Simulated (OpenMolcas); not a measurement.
# InH2SF (SMILES [F][InH][SH]), step by step

Wanted: a series of 19 runs (HF/ANO-RCC-MB, CASSCF(4,3)/ANO-RCC-VDZ, MC-PDFT[tOPBE](4,3)/ANO-RCC-VDZ, CASPT2[IPEA 0.5](4,3)/ANO-RCC-VDZ, CASPT2[IPEA 0](4,3)/ANO-RCC-VDZ, PC-NEVPT2(4,3)/ANO-RCC-VDZ, SC-NEVPT2(4,3)/ANO-RCC-VDZ, MC-PDFT[tOreLYP](3,3)/ANO-RCC-VDZ, and more) of FH2InS. 

Program for the calculation: OpenMolcas 26.06.

### 1 The structure to begin with

InH2SF: 5 atoms, total charge 0, spin state singlet. SMILES: `[F][InH][SH]`. The shape comes from GFN2-xTB, which is rough for such elements, and wasn't checked as a minimum. This is one conformer, not always the lowest.

Bond lengths: F1–In2 1.969 Å, In2–S3 2.402 Å, In2–H4 1.709 Å, S3–H5 1.330 Å. Angles: F1–In2–S3 104.2°, F1–In2–H4 111.0°, S3–In2–H4 144.8°, In2–S3–H5 85.7°.

### 2 A single-point energy at HF/ANO-RCC-MB (DKH2) (run 1)

Input file step1.input:

```
* FH2InS Hartree-Fock
>>> EXPORT MOLCAS_PRINT=2

&GATEWAY
  Coord
  5
  bohr
  F     -2.06182348    -2.00055856     1.80829783
  In    -0.92607918     0.17648152    -0.98741969
  S      3.28715970     1.38843848     0.18666715
  H     -3.22421292     0.46644110    -3.23674180
  H      2.92495589    -0.03078364     2.22921542
  Basis
  ANO-RCC-MB
  Group
  NoSym

&SEWARD

&SCF
  PrOrbitals
  0
```

The run is started by

```console
$ export MOLCAS_MEM=1860
$ pymolcas step1.input > step1.log
```

Log:

```text
--- Start Module: gateway ---
[...]
--- Stop Module: gateway /rc=_RC_ALL_IS_WELL_ ---
--- Start Module: seward ---
[...]
      Basis functions           43
--- Stop Module: seward /rc=_RC_ALL_IS_WELL_ ---
[...]
--- Start Module: scf ---
[...]
       Convergence after  10 Iterations
[...]
::    Total SCF energy                              -6376.3269598892
[...]
      Total spin, S                                     0.0000000000
[...]
      Total electronic charge=   76.000000
      Total            charge=   -0.000000
[...]
      Dipole Moment (debye):
      Origin of the operator (angstrom)=   -0.1286    0.0854   -0.2337
                   X= -8.8645E-01               Y=  7.5800E-01               Z= -1.9736E+00           Total=  2.2925E+00
      Quadrupole Moment (debye*angstrom):
[...]
--- Stop Module: scf /rc=_RC_ALL_IS_WELL_ ---
[...]
```

It took 4.8 s on 1 thread of Arm Neoverse V1, shared host; peak memory 0.41 GiB.

### 3 The vertical excitations at CASSCF(4,3)/ANO-RCC-VDZ (DKH2, 3 states averaged) (run 2)

Input file step2.inp:

```
&GATEWAY
Coord
5
bohr
F     -2.06182348    -2.00055856     1.80829783
In    -0.92607918     0.17648152    -0.98741969
S      3.28715970     1.38843848     0.18666715
H     -3.22421292     0.46644110    -3.23674180
H      2.92495589    -0.03078364     2.22921542
Basis=ANO-RCC-MB
Group=NoSym
&SEWARD
&RASSCF
FileOrb=$CurrDir/step1.ScfOrb
Alter=1
1 35 37
Spin=1
Nactel=4 0 0
Inactive=36
Ras2=3
CIRoot=3 3 1
OrbListing=Nothing
>>> COPY $Project.RunFile RUNFIL1
>>> COPY $Project.RasOrb INPORB
&GATEWAY
Coord
5
bohr
F     -2.06182348    -2.00055856     1.80829783
In    -0.92607918     0.17648152    -0.98741969
S      3.28715970     1.38843848     0.18666715
H     -3.22421292     0.46644110    -3.23674180
H      2.92495589    -0.03078364     2.22921542
Basis=ANO-RCC-VDZ
Group=NoSym
&SEWARD
>>> COPY $Project.RunFile RUNFIL2
&EXPBAS
&RASSCF
FileOrb=$Project.ExpOrb
Spin=1
Nactel=4 0 0
Inactive=36
Ras2=3
CIRoot=3 3 1
OrbListing=Few
OrbAppear=Compact
```

The run is started by

```console
$ export MOLCAS_MEM=1860
$ pymolcas step2.inp > step2.log
```

Log:

```text
--- Start Module: gateway ---
[...]
--- Stop Module: gateway /rc=_RC_ALL_IS_WELL_ ---
[...]
      Basis functions           43
[...]
      Number of active orbitals                  3
[...]
      Spin quantum number                      0.0
[...]
      Active orbitals                            3
[...]
      Number of CSFs                             6
[...]
      Number of root(s) required                 3
[...]
      Convergence after193 iterations
[...]
      Natural orbitals and occupation numbers for root  1
      sym 1:   1.999925   1.994573   0.005502
      Natural orbitals and occupation numbers for root  2
      sym 1:   1.999989   1.408220   0.591791
      Natural orbitals and occupation numbers for root  3
      sym 1:   1.003265   2.000000   0.996735
      ************************************************************************************************************************
      *                                                    Final results                                                     *
[...]
::    RASSCF root number  1 Total energy:  -6376.31480572
::    RASSCF root number  2 Total energy:  -6376.11396338
::    RASSCF root number  3 Total energy:  -6376.10777599
[...]
      Basis functions           57
[...]
      Convergence after 16 iterations
[...]
      Natural orbitals and occupation numbers for root  1
      sym 1:   1.999909   1.995230   0.004861
      Natural orbitals and occupation numbers for root  2
      sym 1:   1.999999   1.398698   0.601302
      Natural orbitals and occupation numbers for root  3
      sym 1:   1.004470   2.000000   0.995530
[...]
::    RASSCF root number  1 Total energy:  -6376.40244889
::    RASSCF root number  2 Total energy:  -6376.21149878
::    RASSCF root number  3 Total energy:  -6376.19125017
[...]
      Total electronic charge=   76.000000
      Total            charge=   -0.000000
[...]
```

Run time: 21 s. Hardware: 1 thread of Arm Neoverse V1, shared host; peak memory 0.41 GiB.

The roots found:

```csv
excited state,energy (eV)
1,5.196
2,5.747
```

Runs 3 to 14 aren't shown in full; the table further down has their settings and results.

### 4 The doublet cation: the vertical excitations at MC-PDFT[tOreLYP](3,3)/ANO-RCC-VDZ (DKH2, 3 states averaged) (run 15)

Input file step15.input:

```
&GATEWAY
  Coord
  5
  angstrom
  F       -1.091070      -1.058650       0.956910
  In      -0.490060       0.093390      -0.522520
  S        1.739490       0.734730       0.098780
  H       -1.706180       0.246830      -1.712810
  H        1.547820      -0.016290       1.179650
  Basis
  ANO-RCC-VDZ
  Group
  NoSym

&SEWARD
  GridInput
  Grid=UltraFine
  End of Grid

&RASSCF
  FileOrb
  $CurrDir/step2.RasOrb
  Spin
  2
  Nactel
  3 0 0
  Inactive
  36
  Ras2
  3
  CIRoot
  3 3 1
  OrbListing
  Few
  OrbAppear
  Compact

&MCPDFT
  KSDFT
  T:OreLYP
```

The run is started by

```console
$ export MOLCAS_MEM=1860
$ pymolcas step15.input > step15.log
```

Log:

```text
--- Start Module: gateway ---
[...]
      Basis functions           57
[...]
      Number of active orbitals                  3
[...]
      Spin quantum number                      0.5
[...]
      Active orbitals                            3
[...]
      Number of CSFs                             8
[...]
      Number of root(s) required                 3
[...]
      Convergence after 39 iterations
[...]
      printout of CI-coefficients larger than  0.05 for root  1
      energy=   -6376.072103
      conf/sym  111     Coeff  Weight
             1  2u0   0.96766 0.93637
             2  u20   0.23733 0.05633
             8  0u2   0.07612 0.00579
[...]
      Natural orbitals and occupation numbers for root  1
      sym 1:   1.986557   1.000000   0.013443
      Natural orbitals and occupation numbers for root  2
      sym 1:   1.001136   1.997143   0.001721
      Natural orbitals and occupation numbers for root  3
      sym 1:   0.968590   0.999854   1.031556
      ************************************************************************************************************************
      *                                                    Final results                                                     *
[...]
::    RASSCF root number  1 Total energy:  -6376.07210299
::    RASSCF root number  2 Total energy:  -6376.00995604
::    RASSCF root number  3 Total energy:  -6375.77338505
[...]
      Dipole Moment (debye):
      Origin of the operator (angstrom)=   -0.1286    0.0854   -0.2337
                   X=  9.9822E+00               Y=  4.5660E+00               Z= -8.5982E-02           Total=  1.0977E+01
      Center of Charge (angstrom)
[...]
::    MCPDFT root number  1 Total energy:  -6381.54728366
::    MCPDFT root number  2 Total energy:  -6381.50684331
::    MCPDFT root number  3 Total energy:  -6381.27017778
[...]
```

Wall time 14 s (1 thread of Arm Neoverse V1, shared host); peak memory 0.41 GiB.

The roots found:

```csv
excited state,energy (eV)
1,1.100
2,7.540
```

Runs 16 to 18 aren't shown in full; the table further down has their settings and results.

### 5 A calculation of the kind “spin-orbit” at CASSCF(4,3)/ANO-RCC-VDZ (DKH2, 3 states averaged, second multiplicity 3, second roots 1) (run 19)

Input file step19.inp:

```
* FH2InS CASSCF

&GATEWAY
  COORD
  5
  bohr
  F     -2.06182348    -2.00055856     1.80829783
  In    -0.92607918     0.17648152    -0.98741969
  S      3.28715970     1.38843848     0.18666715
  H     -3.22421292     0.46644110    -3.23674180
  H      2.92495589    -0.03078364     2.22921542
  BASIS=ANO-RCC-VDZ
  GROUP=NoSym
  AMFI
  ANGMOM=0.0 0.0 0.0

&SEWARD

&RASSCF
  FILEORB=$CurrDir/step2.RasOrb
  SPIN=1
  NACTEL=4 0 0
  INACTIVE=36
  RAS2=3
  CIROOT=3 3 1
  ORBLISTING=Few
  ORBAPPEAR=Compact
>>> COPY $Project.JobIph JOB001

&RASSCF
  FILEORB=$CurrDir/step2.RasOrb
  SPIN=3
  NACTEL=4 0 0
  INACTIVE=36
  RAS2=3
  ORBLISTING=Few
  ORBAPPEAR=Compact
>>> COPY $Project.JobIph JOB002

&RASSI
  NROFJOBIPHS=2 all
  SPINORBIT
  SOCOUPLING=1
```

The run is started by

```console
$ export MOLCAS_MEM=1860
$ pymolcas step19.inp > step19.log
```

Log:

```text
--- Start Module: gateway ---
[...]
      Basis functions           57
[...]
      Number of active orbitals                  3
[...]
      Spin quantum number                      0.0
[...]
      Active orbitals                            3
[...]
      Number of CSFs                             6
[...]
      Number of root(s) required                 3
[...]
      Convergence after  4 iterations
[...]
      Natural orbitals and occupation numbers for root  1
      sym 1:   1.999909   1.995230   0.004860
      Natural orbitals and occupation numbers for root  2
      sym 1:   1.999999   1.398692   0.601309
      Natural orbitals and occupation numbers for root  3
      sym 1:   1.004729   2.000000   0.995271
      ************************************************************************************************************************
      *                                                    Final results                                                     *
[...]
::    RASSCF root number  1 Total energy:  -6376.40244903
::    RASSCF root number  2 Total energy:  -6376.21149913
[...]
      Convergence after 35 iterations
[...]
      Natural orbitals and occupation numbers for root  1
      sym 1:   2.000000   1.000000   1.000000
      ************************************************************************************************************************
      *                                                    Final results                                                     *
[...]
      Total electronic charge=   76.000000
      Total            charge=   -0.000000
[...]
::    SO-RASSI State    3     Total energy:   -6376.25291680014652
::    SO-RASSI State    4     Total energy:   -6376.25291678643953
::    SO-RASSI State    5     Total energy:   -6376.21147972073868
::    SO-RASSI State    6     Total energy:   -6376.19124580589960
[...]
```

Wall time 10 s (1 thread of Arm Neoverse V1, shared host); peak memory 0.41 GiB.

The roots found:

```csv
excited state,energy (eV),strength,label
1,4.069,0.0000,triplet
2,5.196,0.3857,singlet
3,5.747,0.0134,singlet
```

### 6 All runs side by side

```csv
run,level,swaps,task,partner,energy (Eh),dipole moment (D) of the reference,wall time
1,HF/ANO-RCC-MB (DKH2),–,energy,base,-6376.326960,2.29,4.8 s
2,"CASSCF(4,3)/ANO-RCC-VDZ (DKH2, 3 states averaged)",1,excited,base,-6376.402449,3.72,21 s
3,"MC-PDFT[tOPBE](4,3)/ANO-RCC-VDZ (DKH2, 3 states averaged)",0,excited,base,-6382.113000,3.72,8.1 s
4,"CASPT2[IPEA 0.5](4,3)/ANO-RCC-VDZ (DKH2, ipea shift 0.5 Eh, pt2 variant MS, 3 states averaged)",0,excited,base,-6376.632438,3.72,7.8 s
5,"CASSCF(4,3)/ANO-RCC-VDZ (DKH2, 3 states averaged, root 2)",0,optimise,base,not converged,–,12 min
6,"CASSCF(4,3)/ANO-RCC-VDZ (DKH2)",0,frequencies,base,not converged,–,6 min
7,"CASPT2[IPEA 0](4,3)/ANO-RCC-VDZ (DKH2, ipea shift 0 Eh, pt2 variant MS, real shift 0.1 Eh, 3 states averaged)",0,excited,base,-6376.636229,3.72,7.5 s
8,"CASSCF(4,3)/ANO-RCC-VDZ (DKH2, 3 states averaged)",0,excited,base,-6376.402449,3.72,6.9 s
9,"CASSCF(4,3)/ANO-RCC-VDZ (DKH2, PCM dimethylsulfoxide, 3 states averaged)",0,excited,base,-6376.424921,4.83,56 s
10,"PC-NEVPT2(4,3)/ANO-RCC-VDZ (DKH2, pt2 variant QD-PC-NEVPT2, 3 states averaged)",0,excited,base,-6376.641623,3.72,6.9 s
11,"CASSCF(4,3)/ANO-RCC-VDZ (DKH2, valence bond yes)",0,energy,base,-6376.429754,3.16,8.7 s
12,"CASSCF(4,3)/ANO-RCC-VDZ (DKH2, 3 states averaged, second multiplicity 3, second roots 1)",0,spin-orbit,base,-6376.402449,–,9.9 s
13,"SC-NEVPT2(4,3)/ANO-RCC-VDZ (DKH2, pt2 variant SC-NEVPT2)",0,energy,triplet,-6376.457386,6.45,8.1 s
14,"CASSCF(4,3)/ANO-RCC-VDZ (DKH2, root 3, 3 states averaged)",0,gradient,base,-6376.191250,–,21 s
15,"MC-PDFT[tOreLYP](3,3)/ANO-RCC-VDZ (DKH2, 3 states averaged)",0,excited,cation,-6381.547284,–,14 s
16,"CASPT2(4,3)/ANO-RCC-VDZ (DKH2, ipea shift 0.25 Eh, pt2 variant MS, real shift 0.2 Eh, 3 states averaged)",0,excited,base,-6376.632492,3.72,7.2 s
17,"MC-PDFT[trevPBE](4,3)/ANO-RCC-VDZ (DKH2, hybrid share 0.25, 3 states averaged)",0,excited,base,-6379.065311,–,7.8 s
18,"CASPT2[IPEA 0](4,3)/ANO-RCC-VDZ (DKH2, ipea shift 0 Eh, pt2 variant XMS, 5 states averaged)",0,excited,base,-6376.645883,3.17,9 s
19,"CASSCF(4,3)/ANO-RCC-VDZ (DKH2, 3 states averaged, second multiplicity 3, second roots 1)",0,spin-orbit,base,-6376.402449,–,10 s
```

### 7 What came out

| quantity | value |
| --- | --- |
| run 19, CASSCF(4,3)/ANO-RCC-VDZ: energy of the lowest of 4 roots | -6376.40245 Eh |
| run 19, CASSCF(4,3)/ANO-RCC-VDZ: lowest excitation energy within this active space | 4.07 eV |
| energy change from gas to solvent at fixed shape | -0.611 eV |

The solvent model (PCM, dimethylsulfoxide) lowers the energy by 0.61 eV (−14.1 kcal/mol) at the same shape. It holds the electrostatic part alone, without cavity or dispersion terms. In run 1 the basis is minimal, so the values are rough. All runs together took 22 min, the longest 12 min. 2 of the 19 runs did not end normally.
